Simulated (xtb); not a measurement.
**C5H6Cl3NZr (Zr(C5H4NH2)Cl3): GFN1-xTB**

Aim: a structure relaxation of C5H6Cl3NZr (Zr(C5H4NH2)Cl3). 

The results are computed with xtb 6.7.1.

4 further runs of the same task are left out: 4 set aside as unsound or not needed.

**1. The system as given**

C5H6Cl3NZr has 16 atoms, charge 0, and is taken as a singlet. As SMILES, `N[c-]12->[Zr+]345([Cl])([Cl])([Cl])<-[cH]([cH]->3[cH]->41)[cH]->52`. The shape comes from GFN2-xTB, which is rough for such elements, and wasn't checked as a minimum. This is one conformer, not always the lowest. The run starts from this shape.

Some bond lengths: Zr1–C2 2.390 Å, C2–N3 1.401 Å, Zr1–C4 2.412 Å, C2–C4 1.422 Å, Zr1–C5 2.451 Å, C4–C5 1.426 Å, Zr1–C6 2.451 Å, C5–C6 1.412 Å, Zr1–C7 2.414 Å, C2–C7 1.422 Å, C6–C7 1.426 Å, Zr1–Cl14 2.287 Å, Zr1–Cl15 2.283 Å, Zr1–Cl16 2.283 Å, N3–H8 1.011 Å, N3–H9 1.011 Å. Some angles: Zr1–C2–N3 111.1°, Zr1–C2–C4 73.6°, Zr1–C2–C7 73.7°, N3–C2–C4 125.6°, N3–C2–C7 125.5°, C4–C2–C7 108.1°, C2–Zr1–C4 34.4°, C2–Zr1–C5 56.7°, C2–Zr1–C6 56.7°, C2–Zr1–C7 34.4°.

**2. A structure relaxation at GFN1-xTB**

Input file struc.xyz:

```xyz
16
start
Zr     0.31279000     0.03761000    -1.41653000
C     -0.76242000    -0.05607000     0.71614000
N     -2.15386000    -0.14111000     0.57512000
C      0.14270000    -1.15227000     0.67510000
C      1.46560000    -0.62165000     0.64376000
C      1.37641000     0.78767000     0.66026000
C     -0.00302000     1.14574000     0.70518000
H     -2.66424000     0.66457000     0.91168000
H     -2.55863000    -1.01591000     0.88141000
H     -0.12559000    -2.19927000     0.76639000
H      2.37802000    -1.20124000     0.72476000
H      2.20850000     1.47554000     0.75796000
H     -0.40105000     2.14796000     0.82213000
Cl     2.28439000     0.05915000    -2.57459000
Cl    -0.76621000     1.78617000    -2.41205000
Cl    -0.73341000    -1.71689000    -2.43673000
```

Command:

```sh
$ xtb struc.xyz --opt vtight --gfn 1 > xtb.out
```

Output:

```text
* xtb version 6.7.1
   ID    Z sym.   atoms
    1   40 Zr     1
    2    6 C      2, 4-7
    3    7 N      3
    4    1 H      8-13
    5   17 Cl     14-16

           -------------------------------------------------
          |                Calculation Setup                |
           -------------------------------------------------

          program call               : xtb struc.xyz --opt vtight --gfn 1
          coordinate file            : struc.xyz
          omp threads                :                     1

           -------------------------------------------------
          |                 G F N 1 - x T B                 |
           -------------------------------------------------

      * Hamiltonian:
        H0-scaling (s, p, d)           1.850000    2.250000    2.000000
        zeta-weighting                 0.000000
      * Dispersion:
        s8                             2.400000
        a1                             0.630000
        a2                             5.000000
        s9                             0.000000
      * Repulsion:
        kExp                           1.500000
        rExp                           1.000000
      * Coulomb:
        alpha                          2.000000
        third order                    atomic
        anisotropic                    false
      * Halogen bond correction:
        rad-scale                      1.300000
        damping                        0.440000

          ...................................................
          :                      SETUP                      :
          :.................................................:
          :  # basis functions                  76          :
          :  # atomic orbitals                  72          :
          :  # shells                           36          :
          :  # electrons                        56          :
          :  # halogen bonds                     3          :
          :  max. iterations                   250          :
          :  Hamiltonian                  GFN1-xTB          :
          :  restarted?                      false          :
          :  GBSA solvation                  false          :
          :  PC potential                    false          :
          :  electronic temp.          300.0000000     K    :
          :  accuracy                    1.0000000          :
          :  -> integral cutoff          0.2500000E+02      :
          :  -> integral neglect         0.1000000E-07      :
          :  -> SCF convergence          0.1000000E-05 Eh   :
          :  -> wf. convergence          0.2000000E-04 e    :
          :  Broyden damping             0.4000000          :
          :  net charge                          0          :
          :  unpaired electrons                  0          :
          ...................................................

 iter      E             dE          RMSdq      gap      omega  full diag
   1    -31.6015055 -0.316015E+02  0.934E+00    1.17       0.0  T
   2    -31.6574203 -0.559148E-01  0.592E+00    2.37       1.0  T
   3    -31.5001180  0.157302E+00  0.388E+00    0.90       1.0  T
[... 9 lines of this table left out ...]
  13    -31.6709901 -0.119407E-10  0.170E-05    1.93    1469.7  T

   *** convergence criteria satisfied after 13 iterations ***

         #    Occupation            Energy/Eh            Energy/eV
      -------------------------------------------------------------
         1        2.0000           -0.9428197             -25.6554
       ...           ...                  ...                  ...
        22        2.0000           -0.4884192             -13.2906
        23        2.0000           -0.4875548             -13.2670
        24        2.0000           -0.4840871             -13.1727
[... 8 lines of this table left out ...]
        33                         -0.3028734              -8.2416
       ...                                ...                  ...
        72                          1.3757343              37.4356
      -------------------------------------------------------------
                  HL-Gap            0.0708816 Eh            1.9288 eV
             Fermi-level           -0.3867017 Eh          -10.5227 eV

 SCC (total)                   0 d,  0 h,  0 min,  0.067 sec
 SCC setup                      ...        0 min,  0.000 sec (  0.345%)
 Dispersion                     ...        0 min,  0.000 sec (  0.174%)
 classical contributions        ...        0 min,  0.000 sec (  0.094%)
 integral evaluation            ...        0 min,  0.016 sec ( 24.028%)
 iterations                     ...        0 min,  0.021 sec ( 31.329%)
 molecular gradient             ...        0 min,  0.029 sec ( 43.524%)
 printout                       ...        0 min,  0.000 sec (  0.476%)

[... 3 lines left out ...]
         :: total energy             -31.372300621838 Eh    ::
[... 38 lines left out ...]
          :   energy convergence         0.1000000E-06 Eh   :
          :   grad. convergence          0.2000000E-03 Eh/α :
[... 26 lines left out ...]
 * total energy  :   -31.3723006 Eh     change       -0.3165468E-11 Eh
[... 16 lines left out ...]
 * total energy  :   -31.3727974 Eh     change       -0.4968161E-03 Eh
[... 16 lines left out ...]
 * total energy  :   -31.3744166 Eh     change       -0.1619134E-02 Eh
[... 16 lines left out ...]
 * total energy  :   -31.3746185 Eh     change       -0.2019380E-03 Eh
[... 18 lines left out ...]
 * total energy  :   -31.3748102 Eh     change       -0.1916406E-03 Eh
[... 16 lines left out ...]
 * total energy  :   -31.3749377 Eh     change       -0.1275082E-03 Eh
[... 18 lines left out ...]
 * total energy  :   -31.3749611 Eh     change       -0.2341551E-04 Eh
[... 17 lines left out ...]
 * total energy  :   -31.3749699 Eh     change       -0.8790680E-05 Eh
[... 17 lines left out ...]
 * total energy  :   -31.3749710 Eh     change       -0.1128857E-05 Eh
[... 17 lines left out ...]
 * total energy  :   -31.3749715 Eh     change       -0.5462530E-06 Eh
[... 16 lines left out ...]
 * total energy  :   -31.3749717 Eh     change       -0.1727057E-06 Eh
[... 16 lines left out ...]
 * total energy  :   -31.3749718 Eh     change       -0.6606850E-07 Eh
[... 4 lines left out ...]
   *** GEOMETRY OPTIMIZATION CONVERGED AFTER 12 ITERATIONS ***
[... 2 lines left out ...]
 total energy gain   :        -0.0026712 Eh       -1.6762 kcal/mol
[... 15 lines left out ...]
 final structure:
[... 43 lines left out ...]
          |                Final Singlepoint                |
[... 19 lines left out ...]
          :  -> SCF convergence          0.1000000E-05 Eh   :
          :  -> wf. convergence          0.2000000E-04 e    :
[... 10 lines left out ...]
   *** convergence criteria satisfied after 3 iterations ***
[... 25 lines left out ...]
         :::::::::::::::::::::::::::::::::::::::::::::::::::::
         ::                     SUMMARY                     ::
         :::::::::::::::::::::::::::::::::::::::::::::::::::::
         :: total energy             -31.374971778490 Eh    ::
         :: gradient norm              0.000176449392 Eh/a0 ::
         :: HOMO-LUMO gap              1.851984794669 eV    ::
         ::.................................................::
         :: SCC energy               -31.666988292311 Eh    ::
         :: -> electrostatic           0.073232201088 Eh    ::
         :: repulsion energy           0.302906466233 Eh    ::
         :: dispersion energy         -0.010889952412 Eh    ::
         :: halogen bond corr.         0.000000000000 Eh    ::
         :: add. restraining           0.000000000000 Eh    ::
         :: total charge               0.000000000000 e     ::
         :::::::::::::::::::::::::::::::::::::::::::::::::::::

           -------------------------------------------------
          |                Property Printout                |
           -------------------------------------------------

    * Orbital Energies and Occupations

         #    Occupation            Energy/Eh            Energy/eV
      -------------------------------------------------------------
         1        2.0000           -0.9401002             -25.5814
       ...           ...                  ...                  ...
        16        2.0000           -0.5266496             -14.3309
        17        2.0000           -0.5216451             -14.1947
        18        2.0000           -0.5111835             -13.9100
[... 20 lines of this table left out ...]
        39                         -0.1211939              -3.2979
       ...                                ...                  ...
        72                          1.2999060              35.3722
      -------------------------------------------------------------
                  HL-Gap            0.0680592 Eh            1.8520 eV
             Fermi-level           -0.3889324 Eh          -10.5834 eV

  Mulliken/CM5 charges         n(s)   n(p)   n(d)
     1Zr    1.17234  1.67453   0.469  1.186  1.172
     2C     0.12707  0.14102   1.029  2.844  0.000
     3N    -0.42875 -0.88422   1.420  4.008  0.000
[... 12 lines of this table left out ...]
    16Cl   -0.40967 -0.50872   1.828  5.586 -0.005

Wiberg/Mayer (AO) data.
largest (>0.10) Wiberg bond orders for each atom

 ---------------------------------------------------------------------------
     #   Z sym  total        # sym  WBO       # sym  WBO       # sym  WBO
 ---------------------------------------------------------------------------
     1  40 Zr   4.627 --    15 Cl   0.967    16 Cl   0.966    14 Cl   0.964
                             4 C    0.319     7 C    0.319     6 C    0.311
                             5 C    0.309     2 C    0.248
     2   6 C    3.960 --     7 C    1.266     4 C    1.265     3 N    1.077
                             1 Zr   0.248
     3   7 N    3.142 --     2 C    1.077     8 H    0.925     9 H    0.925
     4   6 C    3.975 --     5 C    1.287     2 C    1.265    10 H    0.936
                             1 Zr   0.319
     5   6 C    3.988 --     6 C    1.335     4 C    1.287    11 H    0.935
                             1 Zr   0.309
     6   6 C    3.988 --     5 C    1.335     7 C    1.286    12 H    0.934
                             1 Zr   0.311
     7   6 C    3.975 --     6 C    1.286     2 C    1.266    13 H    0.936
                             1 Zr   0.319
     8   1 H    0.949 --     3 N    0.925
     9   1 H    0.949 --     3 N    0.925
    10   1 H    0.987 --     4 C    0.936
[... 5 lines of this table left out ...]
    16  17 Cl   1.039 --     1 Zr   0.966
 ---------------------------------------------------------------------------

Topologies differ in total number of bonds
Writing topology from bond orders to xtbtopo.mol

 dipole moment from electron density (au)
     X       Y       Z
  -0.6373  -0.0687   3.2732  total (Debye):    8.478

           -------------------------------------------------
          |                Geometry Summary                 |
           -------------------------------------------------

      molecular mass/u    :      277.6904815
   center of mass at/Å    :        0.2347008       0.0288519      -1.2465961
  moments of inertia/u·Å² :        0.6275179E+03   0.8015334E+03   0.8496376E+03
rotational constants/cm⁻¹ :        0.2686399E-01   0.2103173E-01   0.1984097E-01

 * 17 selected distances

     #   Z          #   Z                                           value/Å
     2   6 C        3   7 N                                       1.3903215
     2   6 C        4   6 C                                       1.4190634
     1  40 Zr       5   6 C                                       2.4216403 (max)
     4   6 C        5   6 C                                       1.4228907
     1  40 Zr       6   6 C                                       2.4205724
     5   6 C        6   6 C                                       1.4130976
     2   6 C        7   6 C                                       1.4187235
     6   6 C        7   6 C                                       1.4232125
     3   7 N        8   1 H                                       1.0091486 (min)
     3   7 N        9   1 H                                       1.0091822
     4   6 C       10   1 H                                       1.0853170
     5   6 C       11   1 H                                       1.0859961
     6   6 C       12   1 H                                       1.0860578
     7   6 C       13   1 H                                       1.0853093
     1  40 Zr      14  17 Cl                                      2.3191578
     1  40 Zr      15  17 Cl                                      2.3155607
     1  40 Zr      16  17 Cl                                      2.3164819

 * 6 distinct bonds (by element types)

   Z      Z             #   av. dist./Å        max./Å        min./Å
   1 H    6 C           4     1.0856701     1.0860578     1.0853093
   6 C    6 C           5     1.4193976     1.4232125     1.4130976
   1 H    7 N           2     1.0091654     1.0091822     1.0091486
   6 C    7 N           1     1.3903215     1.3903215     1.3903215
   6 C   40 Zr          2     2.4211063     2.4216403     2.4205724
  17 Cl  40 Zr          3     2.3170668     2.3191578     2.3155607

optimized geometry written to: xtbopt.xyz

           -------------------------------------------------
          | TOTAL ENERGY              -31.374971778490 Eh   |
          | GRADIENT NORM               0.000176449392 Eh/α |
          | HOMO-LUMO GAP               1.851984794669 eV   |
           -------------------------------------------------

------------------------------------------------------------------------
------------------------------------------------------------------------
 total:
 * wall-time:     0 d,  0 h,  0 min,  0.616 sec
 *  cpu-time:     0 d,  0 h,  0 min,  0.616 sec
 * ratio c/w:     1.000 speedup
 SCF:
 * wall-time:     0 d,  0 h,  0 min,  0.067 sec
 *  cpu-time:     0 d,  0 h,  0 min,  0.067 sec
 * ratio c/w:     1.000 speedup
 ANC optimizer:
 * wall-time:     0 d,  0 h,  0 min,  0.532 sec
 *  cpu-time:     0 d,  0 h,  0 min,  0.532 sec
 * ratio c/w:     1.000 speedup
```

Standard error:

```text
normal termination of xtb
```

It also wrote xtbopt.xyz:

```text
16
 energy: -31.374971778490 gnorm: 0.000176449392 xtb: 6.7.1
Zr           0.38077989705690        0.04181016460071       -1.48436105244748
C           -0.79865937495109       -0.05815513313471        0.68366998565583
N           -2.18600615160621       -0.14642254499219        0.70537678588444
C            0.10086343579507       -1.15379941225577        0.61914901063850
C            1.42120795611309       -0.62381221922518        0.59861681337334
C            1.33147708263985        0.78635491788942        0.61349443701414
C           -0.04576201343132        1.14371225268109        0.64576939922063
H           -2.64101907698492        0.66230898552320        1.10198400245924
H           -2.53442583785415       -1.01747020391106        1.07730173733341
H           -0.16477377556419       -2.20085103167687        0.72418523266738
H            2.33551084938604       -1.20489942375922        0.67461136421397
H            2.16471003352323        1.47709867978332        0.70359069051595
H           -0.44190946581093        2.14589699815055        0.77456744695713
Cl           2.45815335189587        0.09071511855516       -2.51422504681464
Cl          -0.72428829676089        1.83433994322535       -2.44741965277574
Cl          -0.65587861344605       -1.77682709145391       -2.47632115389605
```

It took 0.65 s on 1 thread of Intel Xeon Platinum 8259CL at 2.50GHz (Skylake/Cascade Lake), shared host.

The path in brief:

```
step  energy from the first frame kept (eV)
   0                                 0.0000
   1                                -0.0135
   2                                -0.0576
   3                                -0.0631
   4                                -0.0683
   5                                -0.0718
   6                                -0.0724
   7                                -0.0726
   8                                -0.0727
   9                                -0.0727
  10                                -0.0727
  11                                -0.0727
```

After the run. Some bond lengths: Zr1–C2 2.470 Å, C2–N3 1.390 Å, Zr1–C4 2.436 Å, C2–C4 1.419 Å, Zr1–C5 2.422 Å, C4–C5 1.423 Å, Zr1–C6 2.421 Å, C5–C6 1.413 Å, Zr1–C7 2.436 Å, C2–C7 1.419 Å, C6–C7 1.423 Å, Zr1–Cl14 2.319 Å, Zr1–Cl15 2.316 Å, Zr1–Cl16 2.316 Å, N3–H8 1.009 Å, N3–H9 1.009 Å. Some angles: Zr1–C2–N3 119.5°, Zr1–C2–C4 71.9°, Zr1–C2–C7 71.9°, N3–C2–C4 125.7°, N3–C2–C7 125.7°, C4–C2–C7 108.4°, C2–Zr1–C4 33.6°, C2–Zr1–C5 55.9°, C2–Zr1–C6 55.9°, C2–Zr1–C7 33.6°.

**3. What came out**

At GFN1-xTB:

| quantity | value |
| --- | --- |
| total energy at the end | -31.37497 Eh |
| dipole moment | 8.48 D |
| HOMO energy | -11.51 eV |
| LUMO energy | -9.66 eV |
| HOMO–LUMO gap | 1.85 eV |
| dispersion energy | -28.59 kJ/mol |

What this shows: At the final geometry: Some bond lengths: Zr1–C2 2.470 Å, C2–N3 1.390 Å, Zr1–C4 2.436 Å, C2–C4 1.419 Å, Zr1–C5 2.422 Å, C4–C5 1.423 Å, Zr1–C6 2.421 Å, C5–C6 1.413 Å, Zr1–C7 2.436 Å, C2–C7 1.419 Å, C6–C7 1.423 Å, Zr1–Cl14 2.319 Å, Zr1–Cl15 2.316 Å, Zr1–Cl16 2.316 Å, N3–H8 1.009 Å, N3–H9 1.009 Å. Some angles: Zr1–C2–N3 119.5°, Zr1–C2–C4 71.9°, Zr1–C2–C7 71.9°, N3–C2–C4 125.7°, N3–C2–C7 125.7°, C4–C2–C7 108.4°, C2–Zr1–C4 33.6°, C2–Zr1–C5 55.9°, C2–Zr1–C6 55.9°, C2–Zr1–C7 33.6°. The optimisation took 12 steps and changed the energy by -0.073 eV.
